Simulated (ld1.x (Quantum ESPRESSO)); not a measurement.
# Pseudopotential generation for niobium: RRKJ, PBE, part 2 of 2

Do these settings give a usable potential? It is generated, then checked for transferability, scattering, ghosts and hardness.

ld1.x (Quantum ESPRESSO) 7.5; PBE, scalar-relativistic. Step numbers count through all parts.

## (3) Transferability test

The input, Nb.test.in:

```
 &input
   title='Nb', zed=41., rel=1, dft='PBE', iswitch=2,
   config='[Kr] 4d4 5s0.5 5p0'
 /
 &test
   file_pseudo='Nb.UPF', nconf=8,
   configts(1)='4d4 5s0.5 5p0',
   configts(2)='4d4 5s1 5p0',
   configts(3)='4d4 5s0 5p0',
   configts(4)='4d3 5s0 5p0',
   configts(5)='4d3 5s2 5p0',
   configts(6)='4d4.5 5s0.5 5p0',
   configts(7)='4d3 5s1 5p0',
   configts(8)='4d1 5s0 5p0'
 /
```

The run is started by

```sh
$ ld1.x < Nb.test.in > Nb.test.out
```

Nb.test.out, the pseudopotential blocks, each with the warnings that came before it:

```text
     ---------------------- Testing the pseudopotential ----------------------

     Nb
     scalar relativistic calculation

     atomic number is 41.00   valence charge is  5.00
     dft =PBE   lsd =0 sic =0 latt =0  beta=0.20 tr2=1.0E-14
     mesh =1227 r(mesh) = 100.62774 xmin = -7.00 dx = 0.01250

     n l     nl             e AE (Ry)        e PS (Ry)    De AE-PS (Ry)
     3 2     4D   1( 4.00)       -0.44328       -0.44326       -0.00002
     1 0     5S   1( 0.50)       -0.48563       -0.48564        0.00000
     2 1     5P   1( 0.00)       -0.24426       -0.24426        0.00000

     eps = 9.8E-15  iter = 12

     Etot =   -7639.035245 Ry,   -3819.517623 Ha, -103934.369304 eV
     Etotps =   -47.631471 Ry,     -23.815736 Ha,    -648.059180 eV

     Ekin =      12.523000 Ry,       6.261500 Ha,     170.384097 eV
     Encl =     -26.425754 Ry,     -13.212877 Ha,    -359.540696 eV
     Ehrt =       8.134116 Ry,       4.067058 Ha,     110.670291 eV
     Ecxc =     -42.031794 Ry,     -21.015897 Ha,    -571.871697 eV
     (Ecc =     -37.804306 Ry,     -18.902153 Ha,    -514.353787 eV)
     Epseu=       0.168961 Ry,       0.084480 Ha,       2.298825 eV

     ---------------------- End of pseudopotential test ----------------------

     ---------------------- Testing the pseudopotential ----------------------

     Nb
     scalar relativistic calculation

     atomic number is 41.00   valence charge is  5.00
     dft =PBE   lsd =0 sic =0 latt =0  beta=0.20 tr2=1.0E-14
     mesh =1227 r(mesh) = 100.62774 xmin = -7.00 dx = 0.01250

     n l     nl             e AE (Ry)        e PS (Ry)    De AE-PS (Ry)
     3 2     4D   1( 4.00)       -0.22345       -0.22443        0.00098
     1 0     5S   1( 1.00)       -0.29265       -0.29169       -0.00096
     2 1     5P   1( 0.00)       -0.08164       -0.08112       -0.00052

     eps = 7.3E-15  iter = 12

     Etot =   -7639.229153 Ry,   -3819.614576 Ha, -103937.007546 eV
     Etotps =   -47.825169 Ry,     -23.912584 Ha,    -650.694570 eV
     dEtot_ae =      -0.193907 Ry
     dEtot_ps =      -0.193698 Ry,   Delta E=      -0.000210 Ry

     Ekin =      12.238476 Ry,       6.119238 Ha,     166.512943 eV
     Encl =     -27.423861 Ry,     -13.711930 Ha,    -373.120633 eV
     Ehrt =       9.203863 Ry,       4.601931 Ha,     125.224930 eV
     Ecxc =     -42.138932 Ry,     -21.069466 Ha,    -573.329379 eV
     (Ecc =     -37.804306 Ry,     -18.902153 Ha,    -514.353787 eV)
     Epseu=       0.295286 Ry,       0.147643 Ha,       4.017568 eV

     ---------------------- End of pseudopotential test ----------------------

     Warning: n=2, l=1 expected 0 nodes, found 1
     ---------------------- Testing the pseudopotential ----------------------

     Nb
     scalar relativistic calculation

     atomic number is 41.00   valence charge is  5.00
     dft =PBE   lsd =0 sic =0 latt =0  beta=0.20 tr2=1.0E-14
     mesh =1227 r(mesh) = 100.62774 xmin = -7.00 dx = 0.01250

     n l     nl             e AE (Ry)        e PS (Ry)    De AE-PS (Ry)
     3 2     4D   1( 4.00)       -0.68415       -0.68316       -0.00099
     1 0     5S   1( 0.00)       -0.69244       -0.69373        0.00130
     2 1     5P   1( 0.00)       -0.42277       -0.42277        0.00000

     eps = 8.6E-15  iter =  9

     Etot =   -7638.741336 Ry,   -3819.370668 Ha, -103930.370459 eV
     Etotps =   -47.337195 Ry,     -23.668598 Ha,    -644.055351 eV
     dEtot_ae =       0.293910 Ry
     dEtot_ps =       0.294276 Ry,   Delta E=      -0.000366 Ry

     Ekin =      12.811669 Ry,       6.405835 Ha,     174.311641 eV
     Encl =     -25.307340 Ry,     -12.653670 Ha,    -344.323908 eV
     Ehrt =       7.075091 Ry,       3.537545 Ha,      96.261514 eV
     Ecxc =     -41.916615 Ry,     -20.958307 Ha,    -570.304598 eV
     (Ecc =     -37.804306 Ry,     -18.902153 Ha,    -514.353787 eV)

     ---------------------- End of pseudopotential test ----------------------

     ---------------------- Testing the pseudopotential ----------------------

     Nb
     scalar relativistic calculation

     atomic number is 41.00   valence charge is  5.00
     dft =PBE   lsd =0 sic =0 latt =0  beta=0.20 tr2=1.0E-14
     mesh =1227 r(mesh) = 100.62774 xmin = -7.00 dx = 0.01250

     n l     nl             e AE (Ry)        e PS (Ry)    De AE-PS (Ry)
     3 2     4D   1( 3.00)       -1.40379       -1.41786        0.01407  !
     1 0     5S   1( 0.00)       -1.24362       -1.24582        0.00220
     2 1     5P   1( 0.00)       -0.89815       -0.89815        0.00000

     eps = 2.9E-17  iter =  7

     Etot =   -7637.709395 Ry,   -3818.854697 Ha, -103916.330190 eV
     Etotps =   -46.300534 Ry,     -23.150267 Ha,    -629.950864 eV
     dEtot_ae =       1.325850 Ry
     dEtot_ps =       1.330937 Ry,   Delta E=      -0.005086 Ry

     Ekin =      11.167523 Ry,       5.583762 Ha,     151.941894 eV
     Encl =     -20.681738 Ry,     -10.340869 Ha,    -281.389383 eV
     Ehrt =       4.413344 Ry,       2.206672 Ha,      60.046602 eV
     Ecxc =     -41.199663 Ry,     -20.599832 Ha,    -560.549977 eV
     (Ecc =     -37.804306 Ry,     -18.902153 Ha,    -514.353787 eV)

     ---------------------- End of pseudopotential test ----------------------

     ---------------------- Testing the pseudopotential ----------------------

     Nb
     scalar relativistic calculation

     atomic number is 41.00   valence charge is  5.00
     dft =PBE   lsd =0 sic =0 latt =0  beta=0.20 tr2=1.0E-14
     mesh =1227 r(mesh) = 100.62774 xmin = -7.00 dx = 0.01250

     n l     nl             e AE (Ry)        e PS (Ry)    De AE-PS (Ry)
     3 2     4D   1( 3.00)       -0.34067       -0.35343        0.01276  !
     1 0     5S   1( 2.00)       -0.34423       -0.34081       -0.00342
     2 1     5P   1( 0.00)       -0.10730       -0.10730        0.00000

     eps = 9.8E-15  iter =  9

     Etot =   -7639.267089 Ry,   -3819.633544 Ha, -103937.523696 eV
     Etotps =   -47.855087 Ry,     -23.927544 Ha,    -651.101635 eV
     dEtot_ae =      -0.231844 Ry
     dEtot_ps =      -0.223616 Ry,   Delta E=      -0.008227 Ry

     Ekin =      10.544162 Ry,       5.272081 Ha,     143.460629 eV
     Encl =     -25.942795 Ry,     -12.971398 Ha,    -352.969710 eV
     Ehrt =       8.685844 Ry,       4.342922 Ha,     118.176933 eV
     Ecxc =     -41.839830 Ry,     -20.919915 Ha,    -569.259891 eV
     (Ecc =     -37.804306 Ry,     -18.902153 Ha,    -514.353787 eV)
     Epseu=       0.697532 Ry,       0.348766 Ha,       9.490405 eV

     ---------------------- End of pseudopotential test ----------------------

     ---------------------- Testing the pseudopotential ----------------------

     Nb
     scalar relativistic calculation

     atomic number is 41.00   valence charge is  5.00
     dft =PBE   lsd =0 sic =0 latt =0  beta=0.20 tr2=1.0E-14
     mesh =1227 r(mesh) = 100.62774 xmin = -7.00 dx = 0.01250

     n l     nl             e AE (Ry)        e PS (Ry)    De AE-PS (Ry)
     3 2     4D   1( 4.50)       -0.17735       -0.17666       -0.00068
     1 0     5S   1( 0.50)       -0.27163       -0.27266        0.00104
     2 1     5P   1( 0.00)       -0.07193       -0.07290        0.00097

     eps = 3.9E-16  iter = 10

     Etot =   -7639.188137 Ry,   -3819.594068 Ha, -103936.449497 eV
     Etotps =   -47.784067 Ry,     -23.892034 Ha,    -650.135353 eV
     dEtot_ae =      -0.152891 Ry
     dEtot_ps =      -0.152596 Ry,   Delta E=      -0.000295 Ry

     Ekin =      12.896159 Ry,       6.448080 Ha,     175.461185 eV
     Encl =     -27.983964 Ry,     -13.991982 Ha,    -380.741225 eV
     Ehrt =       9.421312 Ry,       4.710656 Ha,     128.183485 eV
     Ecxc =     -42.255299 Ry,     -21.127650 Ha,    -574.912637 eV
     (Ecc =     -37.804306 Ry,     -18.902153 Ha,    -514.353787 eV)
     Epseu=       0.137725 Ry,       0.068862 Ha,       1.873840 eV

     ---------------------- End of pseudopotential test ----------------------

     ---------------------- Testing the pseudopotential ----------------------

     Nb
     scalar relativistic calculation

     atomic number is 41.00   valence charge is  5.00
     dft =PBE   lsd =0 sic =0 latt =0  beta=0.20 tr2=1.0E-14
     mesh =1227 r(mesh) = 100.62774 xmin = -7.00 dx = 0.01250

     n l     nl             e AE (Ry)        e PS (Ry)    De AE-PS (Ry)
     3 2     4D   1( 3.00)       -0.83799       -0.84994        0.01195  !
     1 0     5S   1( 1.00)       -0.77168       -0.76943       -0.00225
     2 1     5P   1( 0.00)       -0.47853       -0.61388        0.13535  !

     eps = 6.7E-16  iter =  9

     Etot =   -7638.713366 Ry,   -3819.356683 Ha, -103929.989915 eV
     Etotps =   -47.304312 Ry,     -23.652156 Ha,    -643.607951 eV
     dEtot_ae =       0.321879 Ry
     dEtot_ps =       0.327159 Ry,   Delta E=      -0.005280 Ry

     Ekin =      10.858615 Ry,       5.429307 Ha,     147.738981 eV
     Encl =     -23.524314 Ry,     -11.762157 Ha,    -320.064592 eV
     Ehrt =       6.447261 Ry,       3.223631 Ha,      87.719455 eV
     Ecxc =     -41.532962 Ry,     -20.766481 Ha,    -565.084733 eV
     (Ecc =     -37.804306 Ry,     -18.902153 Ha,    -514.353787 eV)
     Epseu=       0.447088 Ry,       0.223544 Ha,       6.082937 eV

     ---------------------- End of pseudopotential test ----------------------

     Warning: n=1, l=0 expected 0 nodes, found 1
     ---------------------- Testing the pseudopotential ----------------------

     Nb
     scalar relativistic calculation

     atomic number is 41.00   valence charge is  5.00
     dft =PBE   lsd =0 sic =0 latt =0  beta=0.20 tr2=1.0E-14
     mesh =1227 r(mesh) = 100.62774 xmin = -7.00 dx = 0.01250

     n l     nl             e AE (Ry)        e PS (Ry)    De AE-PS (Ry)
     3 2     4D   1( 1.00)       -3.19116       -3.30671        0.11555  !
     1 0     5S   1( 0.00)       -2.57904       -2.57904        0.00000
     2 1     5P   1( 0.00)       -2.09353       -2.09353        0.00000

     eps = 2.6E-15  iter =  5

     Etot =   -7633.179652 Ry,   -3816.589826 Ha, -103854.699896 eV
     Etotps =   -41.657158 Ry,     -20.828579 Ha,    -566.774504 eV
     dEtot_ae =       5.855593 Ry
     dEtot_ps =       5.974314 Ry,   Delta E=      -0.118720 Ry

     Ekin =       4.737507 Ry,       2.368753 Ha,      64.457066 eV
     Encl =      -7.862387 Ry,      -3.931193 Ha,    -106.973220 eV
     Ehrt =       0.568537 Ry,       0.284269 Ha,       7.735345 eV
     Ecxc =     -39.100815 Ry,     -19.550408 Ha,    -531.993695 eV
     (Ecc =     -37.804306 Ry,     -18.902153 Ha,    -514.353787 eV)

     ---------------------- End of pseudopotential test ----------------------
```

Excitation and ionisation energies from 4d4 5s0.5 5p0, with the error of the potential. A star marks tests that logged a warning. The frozen-core shift comes from a second all-electron run, not shown, with the core orbitals held at their reference shape; it is that run's ΔE less the relaxed one.

| valence configuration | charge | ΔE all-electron (eV) | error AE − PS (meV) | frozen-core shift (meV) |
| --- | --- | --- | --- | --- |
| 4d4 5s1 5p0 | 0 | -2.638 | -2.9 | +0.2 |
| 4d4 5s0 5p0 * | +1 | 3.999 | -5.0 | +1.5 |
| 4d3 5s0 5p0 | +2 | 18.039 | -69 | +89 |
| 4d3 5s2 5p0 | 0 | -3.154 | -112 | +47 |
| 4d4.5 5s0.5 5p0 | 0 | -2.080 | -4.0 | +4.0 |
| 4d3 5s1 5p0 | +1 | 4.379 | -72 | +51 |
| 4d1 5s0 5p0 * | +4 | 79.669 | -1615 | +1836 |

## (4) Logarithmic derivatives

Taken from the files of the generation run. The phase is arctan(r·u′/u) with u = r·R, unwrapped, with energies in Ry. A pole is an energy at which the radial function vanishes at the test radius. The pseudo phase is shifted by a multiple of π to meet the all-electron one at the reference energy. Levels narrower than the energy grid can be missing from the poles. The last column is the largest difference on the grid between −1 and +1 Ry.

| channel | radius (bohr) | reference (Ry) | poles AE | poles PS | window around the reference with phases within 0.05 rad (Ry) | largest difference near zero (rad) |
| --- | --- | --- | --- | --- | --- | --- |
| s | 4.56 | -0.49 | -0.20, 2.29 | -0.20, 1.90, 4.01 | below 0.5 | 0.461 |
| p | 4.56 | -0.24 | 0.29, 2.92 | 0.29, 2.69 | below 1.1 | 0.012 |
| d | 4.56 | -0.44 | -0.40, 1.30, 4.15 | -0.40, 1.30, 4.13 | below 2.5 | 0.002 |

Phases (rad) along the scan:

```
E (Ry)    s AE    s PS    d AE    d PS
 -2.00   1.390   1.390   1.409   1.409
 -1.52   1.347   1.347   1.382   1.382
 -1.04   1.237   1.236   1.331   1.331
 -0.56  -0.420  -0.421   1.053   1.053
 -0.08  -1.640  -1.642  -1.934  -1.934
  0.40  -1.866  -1.885  -3.413  -3.415
  0.88  -3.083  -3.544  -4.557  -4.558
  1.36  -4.469  -4.549  -4.727  -4.727
  1.84  -4.641  -4.699  -4.844  -4.845
  2.32  -4.717  -4.812  -5.145  -5.155
  2.80  -4.777  -5.418  -7.373  -7.389
  3.28  -4.859  -7.694  -7.725  -7.728
  3.76  -5.117  -7.821  -7.812  -7.814
  4.24  -7.262  -7.881  -7.862  -7.864
  4.72  -7.691  -7.943  -7.909  -7.912
```

## (5) Plane-wave convergence, by spherical Bessel functions

This step uses the generator's waves and projectors in a separate script. Basis: spherical Bessel functions vanishing at 20 bohr, q² up to the cutoff; potential fixed at the reference.

All-electron valence levels (Ry): 5s -0.4856, 5p -0.2443, 4d -0.4433. The lowest levels of each channel (Ry) by cutoff; the last column sums, over occupied levels, occupation times the distance from the level at 400 Ry. A positive value at high cutoff is not a bound level.

```
cutoff (Ry)     s #1     s #2     p #1     p #2     d #1    f #1  Σ f·Δε (mRy)
          8  -3.4172  -0.4758  -0.2442  -0.0395  -0.2021  0.0252         969.5
         10  -4.2863  -0.4803  -0.3119  -0.2442  -0.2467  0.0252         788.8
         15  -5.3583  -0.4847  -1.3503  -0.2443  -0.3339  0.0252         438.0
         18  -5.7216  -0.4855  -1.5898  -0.2443  -0.3826  0.0252         242.9
         25  -5.9050  -0.4856  -1.9093  -0.2443  -0.4200  0.0252          92.9
         30  -5.9470  -0.4856  -1.9838  -0.2443  -0.4332  0.0252          40.3
         40  -5.9650  -0.4856  -2.0245  -0.2443  -0.4417  0.0252           6.0
         45  -5.9658  -0.4857  -2.0303  -0.2443  -0.4425  0.0252           3.0
         50  -5.9659  -0.4857  -2.0316  -0.2443  -0.4430  0.0252           1.0
         55  -5.9659  -0.4857  -2.0321  -0.2443  -0.4431  0.0252           0.5
         60  -5.9660  -0.4857  -2.0322  -0.2443  -0.4432  0.0252           0.2
        400  -5.9665  -0.4857  -2.0325  -0.2443  -0.4433  0.0252           0.0
```

The sum stays within 10 mRy from 40 Ry and within 1 mRy from 50 Ry. The sum leaves out empty levels, which can need more. Ghost test: ghost states, bound below the all-electron valence or empty levels of the same l: s at -81.2 eV, p at -27.7 eV.

## (6) Summary of results

What follows sums up all 2 parts.

| quantity | value |
| --- | --- |
| cutoffs for 10 and 1 mRy, occupied levels | 40 Ry and 50 Ry |
| bound ghosts | s at -81.18 eV, p at -27.65 eV |
| largest test error (AE − PS) | -1615 meV, for 4d1 5s0 5p0 (one of 2 tests with a warning) |
| largest phase difference near zero energy, channels read | 0.461 rad |

What this shows: It has a bound ghost (s, p), a state that the atom doesn't have, and that rules the file out. The worst unpolarised test, 4d1 5s0 5p0, is off by 1615 meV on 79.7 eV; by total energies transferability rates as poor. The potential is of middling hardness: the looser tolerance needs 40 Ry. The slowest occupied level is 4d: taken alone it needs 45 Ry to come within 1 mRy, against 15 Ry for 5s. Near zero energy the largest phase difference among the channels read is 0.46 rad, in the s channel. These are tests on the free atom; a crystal test is still owed.

Time and hardware: the run behind this took 2.2 s of wall time on one thread of Arm Neoverse V1. The machine was shared with other jobs.
